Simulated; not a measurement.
# RbRe3: a trial structure relaxed, part 3 of 3

Where does this trial cell of RbRe3 go when cell and atoms are let free?

DFT PBE, scalar-relativistic, plane waves, PAW. The steps go on from the part before.

### 6 Relaxation on the finer mesh

The end of the coarse run is made exact in the group found at a tolerance of 0.06 Å and reduced to its primitive cell.

input.yaml reads:

```yaml
crystal:
  lattice:
    - [5.0302811257, 0.0, 0.0]
    - [0.0, 5.0302811257, 0.0]
    - [0.0, 0.0, 2.7895746972]
  atoms:
    - { symbol: Rb, position: [0.0, 0.0, 0.0] }
    - { symbol: Re, position: [0.5, 0.5, 0.0] }
    - { symbol: Re, position: [0.0, 0.5, 0.5] }
    - { symbol: Re, position: [0.5, 0.0, 0.5] }
basis:
  ecutwfc: 420
kpoints:
  mp_grid: { grid: [10, 10, 16] }
hamiltonian:
  xc: pbe
scf:
  occupations: { method: gaussian, width: 0.1 }
output:
  forces: true
  stress: true
  eigenvalues: true
relax:
  adjacent_minimum: "off"
  f_tol: 0.01
  max_steps: 80
  cell: { stress_tol: 0.05 }
```

The run is started by

```
dft run input.yaml --threads 1 --pin off --max-ram 2048MiB --backend cpu --events-out ev --progress --plain --runs-dir out
```

Output:

```text
Warning: RAYON_NUM_THREADS=1 ignored (pool sized by the plan → 1); use --threads N
Engine: dft, aarch64-unknown-linux-gnu
Pseudopotentials: kind: paw
Pseudopotential: Rb, paw, valence charge 9, recommended cutoff 420 eV (normal), Rb.paw
Pseudopotential: Re, paw, valence charge 15, recommended cutoff 420 eV (normal), Re.paw
Functional definition: PBE
  parameter kappa = 0.804
  parameter beta = 0.06672455060314922
  exchange = pbe_x(kappa = kappa, mu = beta*pi^2/3)
  correlation = pbe_c(beta = beta)
Crystal: 4 atoms, lattice volume = 70.587 Å³
Basis set: ecut = 420 eV, 1397 PW (Γ), exchange–correlation on 72×72×40 points (8 copies of the dense FFT grid, shifted against one another)
Bands: 33, of which v1, the nominal top of the filled ones, is band 27 counted from 1 (26 counted from 0)
Symmetry: 16 space group operations
Space group: P4/mmm (ITA 123), of the structure as read, at distance tolerance 4.1e-5 Å
k-points: 189 of 1600
Non-local potential: Rb, projectors of the file, l = 0: 3, l = 1: 2, l = 2: 2
Non-local potential: Re, projectors of the file, l = 0: 3, l = 1: 2, l = 2: 2, l = 3: 1
PAW form: soft (Blöchl's): semilocal exchange-correlation on the pseudo side does not see the compensation charge
PAW one-centre angular grid: Rb, 110 points (default); XC on 64 Gauss nodes
PAW one-centre angular grid: Re, 590 points (default); XC on 64 Gauss nodes
Initial density: superposition of atomic densities (neutral atoms: chi_scale 0, normalization atom), corrected by the library's trained network
Initial wavefunctions: pseudopotential atomic-orbital guess
Functional: x = pbe(κ = 0.804, μ = 0.2195149727645171), c = pbe(β = 0.06672455060314922)
SCF iter   1: F=—  HF=-35863.283264 eV  |F-HF|=—  |Δ(HF+E_count)|=         —  Δρ=2.38e-2  dr2=8.84e-1  ethr=1.77e-3  ⟨swp⟩=5.3  Hψ=24205  notcnv=0
preconditioner: auto → Kerker (q_TF=auto, 2.609 Å⁻¹)  [metal: Δε(μ)=0.007 eV  Ē_g=5.936 eV  σ=0.100 eV  W_gap=0.04  n_scr=22 (ndim 8)  ℏωp=23.4 eV  f_vac=0.000  D(μ)=5.21/eV (n_scr^D=66)]
SCF iter   2: F=—  HF=-35863.222189 eV  |F-HF|=—  |Δ(HF+E_count)|=   6.11e-2  Δρ=1.18e-2  dr2=2.03e-1  ethr=1.64e-3  ⟨swp⟩=1.0  Hψ=7750  notcnv=0
SCF iter   3: F=—  HF=-35863.203966 eV  |F-HF|=—  |Δ(HF+E_count)|=   1.82e-2  Δρ=1.53e-3  dr2=1.73e-3  ethr=3.77e-4  ⟨swp⟩=1.5  Hψ=6310  notcnv=0  defer=9
SCF iter   4: F=—  HF=-35863.203809 eV  |F-HF|=—  |Δ(HF+E_count)|=   1.57e-4  Δρ=3.04e-4  dr2=1.27e-4  ethr=3.20e-6  ⟨swp⟩=2.2  Hψ=8158  notcnv=0  defer=9
SCF iter   5: F=—  HF=-35863.203789 eV  |F-HF|=—  |Δ(HF+E_count)|=   2.02e-5  Δρ=9.34e-5  dr2=7.96e-6  ethr=2.36e-7  ⟨swp⟩=2.0  Hψ=8565  notcnv=0  defer=9
SCF iter   6: F=—  HF=-35863.203807 eV  |F-HF|=—  |Δ(HF+E_count)|=   1.80e-5  Δρ=2.37e-5  dr2=6.53e-7  ethr=1.47e-8  ⟨swp⟩=2.0  Hψ=8934  notcnv=0  defer=69
SCF iter   7: F=-35863.203807 eV  HF=-35863.203807 eV  |F-HF|=3.98e-9  |Δ(HF+E_count)|=   2.06e-8  Δρ=4.06e-6  dr2=1.19e-8  ethr=1.85e-10  ⟨swp⟩=8.1  Hψ=27392  notcnv=0
SCF 1 converged in 7 iterations: F = -35863.203807 eV  dr2 = 1.19e-8
relax step   1: F+E_penalty+E_count = -35863.20380719 eV  Δ(F+E_penalty+E_count) = +0.000e0 eV  max|allowed force component| = 2.777e-28 eV/Å  Δτ_max = 0.0000 Å  P = +0.383 GPa  Ω = 70.587 Å³  (7 SCF iters, dr2 threshold 1.00e-7 eV, accepted)
Crystal: 4 atoms, lattice volume = 71.516 Å³
Basis set: ecut = 420 eV, 1425 PW (Γ), exchange–correlation on 72×72×40 points (8 copies of the dense FFT grid, shifted against one another)
Initial density: handed on by an earlier stage of this run
Initial wavefunctions: those handed on with the density
iter 1 solved again at ethr=3.54e-5 eV; its pass at ethr=3.10e-3 eV (dr2=1.91e-2 eV) is discarded
SCF iter   1: F=—  HF=-35863.214003 eV  |F-HF|=—  |Δ(HF+E_count)|=         —  Δρ=4.01e-3  dr2=1.90e-2  ethr=3.54e-5  ⟨swp⟩=1.2  Hψ=29039  notcnv=0
preconditioner: auto → Kerker (q_TF=auto, 2.603 Å⁻¹)  [metal: Δε(μ)=0.000 eV  Ē_g=5.858 eV  σ=0.100 eV  W_gap=0.00  n_scr=22 (ndim 8)  ℏωp=23.2 eV  f_vac=0.000  D(μ)=4.44/eV (n_scr^D=38)]
SCF iter   2: F=—  HF=-35863.211909 eV  |F-HF|=—  |Δ(HF+E_count)|=   2.09e-3  Δρ=1.94e-3  dr2=5.13e-3  ethr=3.53e-5  ⟨swp⟩=1.0  Hψ=6237  notcnv=0
SCF iter   3: F=—  HF=-35863.211014 eV  |F-HF|=—  |Δ(HF+E_count)|=   8.95e-4  Δρ=3.84e-4  dr2=1.99e-4  ethr=9.49e-6  ⟨swp⟩=1.1  Hψ=6265  notcnv=0
SCF iter   4: F=—  HF=-35863.210977 eV  |F-HF|=—  |Δ(HF+E_count)|=   3.69e-5  Δρ=1.01e-4  dr2=9.63e-6  ethr=3.69e-7  ⟨swp⟩=2.0  Hψ=8791  notcnv=0
iter 5 did not close the SCF: its close was put off for the readings that it lacked (scf_convergence_deferred on its scf_iter line)
SCF iter   5: F=-35863.210976 eV  HF=-35863.210976 eV  |F-HF|=6.89e-8  |Δ(HF+E_count)|=   1.75e-6  Δρ=2.40e-5  dr2=3.44e-7  ethr=1.78e-8  ⟨swp⟩=2.0  Hψ=8805  notcnv=0
SCF iter   6: F=-35863.210976 eV  HF=-35863.210976 eV  |F-HF|=4.03e-9  |Δ(HF+E_count)|=   2.38e-8  Δρ=5.00e-6  dr2=1.50e-8  ethr=6.36e-10  ⟨swp⟩=2.7  Hψ=23109  notcnv=0
the search or the solves at the SCF's close seem to have found levels that the self-consistency loop had missed (the run counts 1). By its estimate they hold under 1e-12 electrons; where the run keeps them, the occupations were computed again with them
SCF 2 converged in 6 iterations: F = -35863.210976 eV  dr2 = 1.50e-8
relax step   2: F+E_penalty+E_count = -35863.21097568 eV  Δ(F+E_penalty+E_count) = -7.168e-3 eV  max|allowed force component| = 1.104e-28 eV/Å  Δτ_max = 0.0000 Å  P = -0.817 GPa  Ω = 71.516 Å³  energy of the carried Pulay correction = -5.517e-4 eV  (6 SCF iters, dr2 threshold 4.00e-7 eV, accepted)
Crystal: 4 atoms, lattice volume = 70.844 Å³
iter 1 solved again at ethr=5.16e-6 eV; its pass at ethr=3.10e-3 eV (dr2=2.79e-3 eV) is discarded
SCF iter   1: F=—  HF=-35863.210086 eV  |F-HF|=—  |Δ(HF+E_count)|=         —  Δρ=1.34e-3  dr2=2.90e-3  ethr=5.16e-6  ⟨swp⟩=2.0  Hψ=28385  notcnv=0
preconditioner: auto → Kerker (q_TF=auto, 2.608 Å⁻¹)  [metal: Δε(μ)=0.001 eV  Ē_g=5.902 eV  σ=0.100 eV  W_gap=0.01  n_scr=22 (ndim 8)  ℏωp=23.3 eV  f_vac=0.000  D(μ)=4.24/eV (n_scr^D=38)]
SCF iter   2: F=—  HF=-35863.209861 eV  |F-HF|=—  |Δ(HF+E_count)|=   2.25e-4  Δρ=7.05e-4  dr2=7.87e-4  ethr=5.16e-6  ⟨swp⟩=1.0  Hψ=6238  notcnv=0
SCF iter   3: F=—  HF=-35863.209768 eV  |F-HF|=—  |Δ(HF+E_count)|=   9.34e-5  Δρ=9.59e-5  dr2=9.68e-6  ethr=1.46e-6  ⟨swp⟩=1.3  Hψ=6315  notcnv=0
SCF iter   4: F=—  HF=-35863.209786 eV  |F-HF|=—  |Δ(HF+E_count)|=   1.78e-5  Δρ=2.40e-5  dr2=5.93e-7  ethr=1.79e-8  ⟨swp⟩=2.1  Hψ=8838  notcnv=0
iter 5 did not close the SCF: its close was put off for the readings that it lacked (scf_convergence_deferred on its scf_iter line)
SCF iter   5: F=-35863.209785 eV  HF=-35863.209786 eV  |F-HF|=2.38e-8  |Δ(HF+E_count)|=   7.31e-8  Δρ=6.83e-6  dr2=4.05e-8  ethr=1.10e-9  ⟨swp⟩=2.0  Hψ=9066  notcnv=0
SCF iter   6: F=-35863.209785 eV  HF=-35863.209786 eV  |F-HF|=2.62e-9  |Δ(HF+E_count)|=   6.32e-9  Δρ=2.03e-6  dr2=4.15e-9  ethr=7.50e-11  ⟨swp⟩=2.1  Hψ=19002  notcnv=0
the search or the solves at the SCF's close seem to have found levels that the self-consistency loop had missed (the run counts 1). By its estimate they hold under 1e-12 electrons; where the run keeps them, the occupations were computed again with them
SCF 3 converged in 6 iterations: F = -35863.209785 eV  dr2 = 4.15e-9
relax step   3: F+E_penalty+E_count = -35863.20978550 eV  Δ(F+E_penalty+E_count) = +1.190e-3 eV  max|allowed force component| = 2.524e-29 eV/Å  Δτ_max = 0.0000 Å  P = +1.133 GPa  Ω = 70.844 Å³  energy of the carried Pulay correction = -1.650e-4 eV  (6 SCF iters, dr2 threshold 4.00e-7 eV, rejected (line search))
Crystal: 4 atoms, lattice volume = 71.152 Å³
iter 1 solved again at ethr=3.62e-6 eV; its pass at ethr=3.10e-3 eV (dr2=1.95e-3 eV) is discarded
SCF iter   1: F=—  HF=-35863.212300 eV  |F-HF|=—  |Δ(HF+E_count)|=         —  Δρ=1.15e-3  dr2=2.05e-3  ethr=3.62e-6  ⟨swp⟩=2.1  Hψ=28736  notcnv=0
preconditioner: auto → Kerker (q_TF=auto, 2.606 Å⁻¹)  [metal: Δε(μ)=0.002 eV  Ē_g=5.867 eV  σ=0.100 eV  W_gap=0.01  n_scr=22 (ndim 8)  ℏωp=23.3 eV  f_vac=0.000  D(μ)=4.58/eV (n_scr^D=46)]
SCF iter   2: F=—  HF=-35863.212133 eV  |F-HF|=—  |Δ(HF+E_count)|=   1.67e-4  Δρ=5.86e-4  dr2=5.39e-4  ethr=3.62e-6  ⟨swp⟩=1.0  Hψ=6238  notcnv=0
SCF iter   3: F=—  HF=-35863.212065 eV  |F-HF|=—  |Δ(HF+E_count)|=   6.80e-5  Δρ=9.20e-5  dr2=1.05e-5  ethr=9.98e-7  ⟨swp⟩=1.2  Hψ=6289  notcnv=0
SCF iter   4: F=—  HF=-35863.212082 eV  |F-HF|=—  |Δ(HF+E_count)|=   1.68e-5  Δρ=2.36e-5  dr2=5.76e-7  ethr=1.94e-8  ⟨swp⟩=2.1  Hψ=8591  notcnv=0
SCF iter   5: F=—  HF=-35863.212082 eV  |F-HF|=—  |Δ(HF+E_count)|=   6.08e-7  Δρ=5.38e-6  dr2=2.48e-8  ethr=1.07e-9  ⟨swp⟩=2.0  Hψ=8845  notcnv=0
SCF iter   6: F=—  HF=-35863.212082 eV  |F-HF|=—  |Δ(HF+E_count)|=   2.02e-9  Δρ=1.16e-6  dr2=1.07e-9  ethr=4.59e-11  ⟨swp⟩=2.1  Hψ=8979  notcnv=0
SCF iter   7: F=-35863.212082 eV  HF=-35863.212082 eV  |F-HF|=7.28e-12  |Δ(HF+E_count)|=  1.02e-10  Δρ=2.16e-7  dr2=3.84e-11  ethr=1.00e-12  ⟨swp⟩=3.8  Hψ=26685  notcnv=0
SCF 4 converged in 7 iterations: F = -35863.212082 eV  dr2 = 3.84e-11
relax step   4: F+E_penalty+E_count = -35863.21208220 eV  Δ(F+E_penalty+E_count) = -1.107e-3 eV  max|allowed force component| = 1.081e-28 eV/Å  Δτ_max = 0.0000 Å  P = +0.043 GPa  Ω = 71.152 Å³  energy of the carried Pulay correction = -3.409e-4 eV  (7 SCF iters, accepted)
Crystal: 4 atoms, lattice volume = 71.194 Å³
iter 1 solved again at ethr=6.24e-8 eV; its pass at ethr=3.10e-3 eV (dr2=3.37e-5 eV) is discarded
SCF iter   1: F=—  HF=-35863.212066 eV  |F-HF|=—  |Δ(HF+E_count)|=         —  Δρ=1.71e-4  dr2=3.40e-5  ethr=6.24e-8  ⟨swp⟩=2.5  Hψ=27427  notcnv=0
preconditioner: auto → Kerker (q_TF=auto, 2.605 Å⁻¹)  [metal: Δε(μ)=0.000 eV  Ē_g=5.868 eV  σ=0.100 eV  W_gap=0.00  n_scr=22 (ndim 8)  ℏωp=23.3 eV  f_vac=0.000  D(μ)=4.50/eV (n_scr^D=46)]
SCF iter   2: F=—  HF=-35863.212086 eV  |F-HF|=—  |Δ(HF+E_count)|=   2.03e-5  Δρ=8.26e-5  dr2=8.94e-6  ethr=6.24e-8  ⟨swp⟩=1.4  Hψ=6318  notcnv=0
SCF iter   3: F=—  HF=-35863.212082 eV  |F-HF|=—  |Δ(HF+E_count)|=   4.67e-6  Δρ=1.67e-5  dr2=4.25e-7  ethr=1.66e-8  ⟨swp⟩=1.1  Hψ=6251  notcnv=0
SCF iter   4: F=—  HF=-35863.212082 eV  |F-HF|=—  |Δ(HF+E_count)|=   1.74e-7  Δρ=5.37e-6  dr2=2.28e-8  ethr=7.88e-10  ⟨swp⟩=2.0  Hψ=8540  notcnv=0
iter 5 did not close the SCF: its close was put off for the readings that it lacked (scf_convergence_deferred on its scf_iter line)
SCF iter   5: F=-35863.212082 eV  HF=-35863.212082 eV  |F-HF|=8.73e-11  |Δ(HF+E_count)|=   4.37e-9  Δρ=1.12e-6  dr2=6.49e-10  ethr=4.21e-11  ⟨swp⟩=2.0  Hψ=8730  notcnv=0
SCF iter   6: F=-35863.212082 eV  HF=-35863.212082 eV  |F-HF|=2.18e-11  |Δ(HF+E_count)|=  2.18e-11  Δρ=2.09e-7  dr2=3.61e-11  ethr=1.20e-12  ⟨swp⟩=1.7  Hψ=17753  notcnv=0
SCF 5 converged in 6 iterations: F = -35863.212082 eV  dr2 = 3.61e-11
relax step   5: F+E_penalty+E_count = -35863.21208153 eV  Δ(F+E_penalty+E_count) = +6.743e-7 eV  max|allowed force component| = 2.761e-29 eV/Å  Δτ_max = 0.0000 Å  P = -0.004 GPa  Ω = 71.194 Å³  energy of the carried Pulay correction = -3.656e-4 eV  (6 SCF iters, dr2 threshold 1.75e-8 eV, accepted)
Initial wavefunctions: pseudopotential atomic-orbital guess (no wavefunctions were taken with the density)
iter 1 solved again at ethr=1.89e-7 eV; its pass at ethr=3.10e-3 eV (dr2=1.02e-4 eV) is discarded
SCF iter   1: F=—  HF=-35863.212440 eV  |F-HF|=—  |Δ(HF+E_count)|=         —  Δρ=6.34e-5  dr2=3.07e-7  ethr=1.89e-7  ⟨swp⟩=3.9  Hψ=41497  notcnv=0
preconditioner: auto → Kerker (q_TF=auto, 2.605 Å⁻¹)  [metal: Δε(μ)=0.006 eV  Ē_g=5.868 eV  σ=0.100 eV  W_gap=0.04  n_scr=22 (ndim 8)  ℏωp=23.3 eV  f_vac=0.000  D(μ)=4.50/eV (n_scr^D=46)]
SCF iter   2: F=—  HF=-35863.212465 eV  |F-HF|=—  |Δ(HF+E_count)|=   2.47e-5  Δρ=3.26e-5  dr2=7.76e-8  ethr=5.69e-10  ⟨swp⟩=2.3  Hψ=10560  notcnv=0
SCF iter   3: F=—  HF=-35863.212465 eV  |F-HF|=—  |Δ(HF+E_count)|=   4.44e-7  Δρ=2.07e-6  dr2=7.45e-10  ethr=1.44e-10  ⟨swp⟩=2.1  Hψ=11087  notcnv=0
SCF iter   4: F=—  HF=-35863.212465 eV  |F-HF|=—  |Δ(HF+E_count)|=  9.68e-10  Δρ=4.37e-7  dr2=5.55e-11  ethr=1.38e-12  ⟨swp⟩=2.1  Hψ=8785  notcnv=0
iter 5 did not close the SCF: its close was put off for the readings that it lacked (scf_convergence_deferred on its scf_iter line)
SCF iter   5: F=-35863.212465 eV  HF=-35863.212465 eV  |F-HF|=7.28e-12  |Δ(HF+E_count)|=  3.64e-11  Δρ=5.70e-8  dr2=3.67e-12  ethr=1.00e-12  ⟨swp⟩=1.0  Hψ=6237  notcnv=0
iter 6 did not close the SCF: its close was put off for the readings that it lacked (scf_convergence_deferred on its scf_iter line)
SCF iter   6: F=-35863.212465 eV  HF=-35863.212465 eV  |F-HF|=2.18e-11  |Δ(HF+E_count)|=  1.46e-11  Δρ=1.42e-8  dr2=3.15e-13  ethr=1.00e-12  ⟨swp⟩=1.0  Hψ=6237  notcnv=0
iter 7 did not close the SCF: its close was put off for the readings that it lacked (scf_convergence_deferred on its scf_iter line)
SCF iter   7: F=-35863.212465 eV  HF=-35863.212465 eV  |F-HF|=0.00e0  |Δ(HF+E_count)|=  1.46e-11  Δρ=4.32e-9  dr2=1.59e-14  ethr=1.00e-12  ⟨swp⟩=1.0  Hψ=6237  notcnv=0
iter 8 did not close the SCF: its close was put off for the readings that it lacked (scf_convergence_deferred on its scf_iter line)
SCF iter   8: F=-35863.212465 eV  HF=-35863.212465 eV  |F-HF|=0.00e0  |Δ(HF+E_count)|=  7.28e-12  Δρ=8.89e-10  dr2=5.23e-16  ethr=1.00e-12  ⟨swp⟩=1.0  Hψ=6237  notcnv=0
SCF iter   9: F=-35863.212465 eV  HF=-35863.212465 eV  |F-HF|=1.46e-11  |Δ(HF+E_count)|=  2.18e-11  Δρ=2.29e-10  dr2=2.31e-17  ethr=1.00e-12  ⟨swp⟩=1.0  Hψ=13230  notcnv=0
SCF 6 converged in 9 iterations: F = -35863.212465 eV  dr2 = 2.31e-17
relax step   6: F+E_penalty+E_count = -35863.21246521 eV  Δ(F+E_penalty+E_count) = -3.837e-4 eV  max|allowed force component| = 2.958e-29 eV/Å  Δτ_max = 0.0000 Å  P = -0.004 GPa  Ω = 71.194 Å³  stress off target by 4.61e-3 GPa  SCF on the basis re-selected at this cell (its energy is not comparable with the rows above)  (9 SCF iters)
basis re-selected at this cell: Δ(F+E_penalty+E_count) = -3.837e-4 eV, ΔP = -0.000 GPa vs the last step (what re-selecting the basis moved, of the pressure what is left beyond the Pulay correction that the steps carried, after the strain that the cell walked since its last selection, with what the two solves' SCF thresholds leave and, on support functions, any second-order correction that the steps lacked; it is no measure of the basis error at this ecutwfc). This SCF's stress stands 4.61e-3 GPa from its target on what of the cell is left free (relax.cell.stress_tol is 5.00e-2 GPa) and its largest allowed force component is 2.96e-29 eV/Å (relax.f_tol is 1.00e-2 eV/Å): within both
SCF converged after 9 iterations
Free energy (F): -35863.212465 eV
Harris-Foulkes:  -35863.212465 eV  (|F-HF|=1.46e-11)
Internal energy: -35863.189957 eV  (E = F + TS)
E sigma→0 (E₀):  -35863.201211 eV
Entropy (-TS):   -0.022508 eV (-5.627 meV/atom)
Fermi energy:    18.366170 eV
--- Per-component energies (eV) ---
  E_band       = -419.885953
  E_kinetic    = 1808.597196
  E_local      = -3352.354076  (includes V_loc(G=0)·N_el)
  E_nonlocal   = 328.183960
  E_hartree    = 1153.414248
  E_xc         = -1337.462762
  E_vxc        = -1043.154792  (∫ρ·V_xc dr)
  E_paw        = -28596.327282  (= ΣΔE_a)
  E_vpaw       = -467.986517  (= ΣTr[D̂ρ^β])
  E_aug_tail   = -0.000220  (compensation charges beyond the density's cutoff)
  E_ewald      = -5867.241021
  E_smearing   = -0.022508  (= −TS)
  E_closure    = 0.000000  (closes the sum)
  Σ components = -35863.212465   (vs F -35863.212465, Δ=0.00e0)
--- Forces (eV/Å), atoms counted from 1 ---
  atom   1  Rb    -0.00000000    -0.00000000     0.00000000
  atom   2  Re     0.00000000     0.00000000     0.00000000
  atom   3  Re    -0.00000000     0.00000000     0.00000000
  atom   4  Re     0.00000000     0.00000000     0.00000000
  max |Σ_I F_I| component: 3.31e-29 eV/Å
--- Stress (GPa, compression-positive) ---
       -0.004610       0.000000       0.000000
        0.000000      -0.004610       0.000000
        0.000000       0.000000      -0.003517
  P = ⅓ Tr σ = -0.0042 GPa (-0.042 kbar)
--- Band table (eV; the first three rows and the last of 189) ---
  k-point 0: bands = ["-61.8047", "-61.5621", "-61.5604", "-23.8713", "-23.8713", "-23.5064", "-23.5064", "-23.2770", "-23.2655", "-23.2655", "-23.0731", "-23.0433", "-8.9592", "6.6055", "6.6055", "9.7323", "10.4569", "12.7478", "13.3378", "13.6718", "15.9224", "16.0290", "17.1373", "17.7497", "17.7873", "17.7873", "18.8476", "19.3729", "19.3729", "19.3820", "19.3820", "19.8387", "21.7514"]
  k-point 1: bands = ["-61.8032", "-61.5606", "-61.5591", "-23.8638", "-23.8638", "-23.5038", "-23.5038", "-23.3002", "-23.2683", "-23.2683", "-23.0977", "-23.0694", "-8.9241", "6.6271", "6.6271", "9.4150", "10.5947", "12.8961", "13.4905", "13.7296", "15.9957", "16.1952", "17.2439", "17.6602", "17.6602", "17.7963", "18.8653", "19.0331", "19.0331", "19.2485", "19.2485", "19.8080", "22.0609"]
  k-point 2: bands = ["-61.7988", "-61.5565", "-61.5553", "-23.8418", "-23.8418", "-23.4964", "-23.4964", "-23.3659", "-23.2769", "-23.2769", "-23.1678", "-23.1435", "-8.8222", "6.6892", "6.6892", "8.6320", "10.9659", "13.3224", "13.9018", "13.9293", "16.2190", "16.6101", "17.3177", "17.3177", "17.5495", "17.9352", "18.3404", "18.3404", "18.8937", "18.8937", "18.9161", "19.7095", "22.6216"]
  k-point 188: bands = ["-61.7643", "-61.5249", "-61.5249", "-23.9684", "-23.8317", "-23.8317", "-23.4657", "-23.4657", "-23.4616", "-23.4220", "-23.3914", "-23.3128", "-7.9185", "4.6852", "7.5687", "7.5687", "13.0735", "13.2753", "13.2753", "14.2516", "14.6657", "15.6365", "15.9108", "15.9108", "19.0921", "19.0921", "19.1439", "19.5041", "21.3955", "21.3955", "21.5960", "21.8513", "21.8513"]
--- Relaxed structure (5 steps of the walk, 4 accepted, 1 SCFs on fresh bases) ---
  F+E_penalty+E_count = -35863.21246521 eV   max|allowed force component| = 2.958e-29 eV/Å   (the final SCF, on the basis selected at the relaxed cell)
  cell:  # Å, volume = 71.1938 Å³
    - [5.084431714362761, 4.395347113994336e-34, 0.0]
    - [4.395347113994336e-34, 5.084431714362761, 0.0]
    - [0.0, 0.0, 2.75395636632136]
  atoms:
    - { symbol: Rb, position: [-5.186654893316758e-34, 1.7946902745040687e-36, 0.0] }
    - { symbol: Re, position: [0.5, 0.5, 0.0] }
    - { symbol: Re, position: [1.1420212446760892e-33, 0.5, 0.49999999999999994] }
    - { symbol: Re, position: [0.5, 1.7946902745040707e-36, 0.49999999999999994] }
```

It took 4 min on 1 thread of Arm Neoverse N1, shared host; peak memory 0.58 GiB.

Relaxation path:

| step | E - E(step 1) (eV/cell) | largest force component (eV/Å) | pressure (GPa) | volume (Å³) |
| --- | --- | --- | --- | --- |
| 1 | 0.0000 | 0.0000 | 0.38 | 70.59 |
| 2 | -0.0072 | 0.0000 | -0.82 | 71.52 |
| 3 | -0.0060 | 0.0000 | 1.13 | 70.84 |
| 4 | -0.0083 | 0.0000 | 0.04 | 71.15 |
| 5 | -0.0083 | 0.0000 | 0.00 | 71.19 |
| 6 | -0.0087 | 0.0000 | 0.00 | 71.19 |

Step 1 is the start. Step 6 repeats the geometry before it on a plane-wave basis chosen anew for that cell, so its energy need not be comparable with the rows above. Step 3 was tried and not accepted.

|  | before | after | change |
| --- | --- | --- | --- |
| a (Å) | 5.030 | 5.084 | +1.1 % |
| b (Å) | 5.030 | 5.084 | +1.1 % |
| c (Å) | 2.790 | 2.754 | -1.3 % |
| volume (Å³/atom) | 17.65 | 17.80 | +0.9 % |
| shortest distance (Å) | 2.790 | 2.754 | -1.3 % |
| space group (0.01 Å) | P4/mmm | P4/mmm | same |

Forces and stress were held to the start's 16 operations: a distortion of lower symmetry was not tested.

### 7 Summary of results

The summary covers parts 1 to 3. Changes of volume or cell count from the first structure of part 1.

| quantity | value |
| --- | --- |
| symmetry at the end (tolerance 0.05 Å) | space group P4/mmm (No. 123) |
| conventional cell | a = 5.084 Å, b = 5.084 Å, c = 2.754 Å, α = 90.00°, β = 90.00°, γ = 90.00° |
| volume | 17.80 Å³/atom |
| energy over the elements | +2.09 eV/atom |
| gap on the mesh | none (metal) |

What this shows: The space group P4/mmm (No. 123) is kept, and the volume per atom shrinks by 34.8 % from the first guess. With a positive formation energy it can't be a ground state. No finished test with a distortion of lower symmetry is shown, so the end may be a saddle point. The runs treat Re without spin-orbit coupling. Other magnetic orders were not searched.
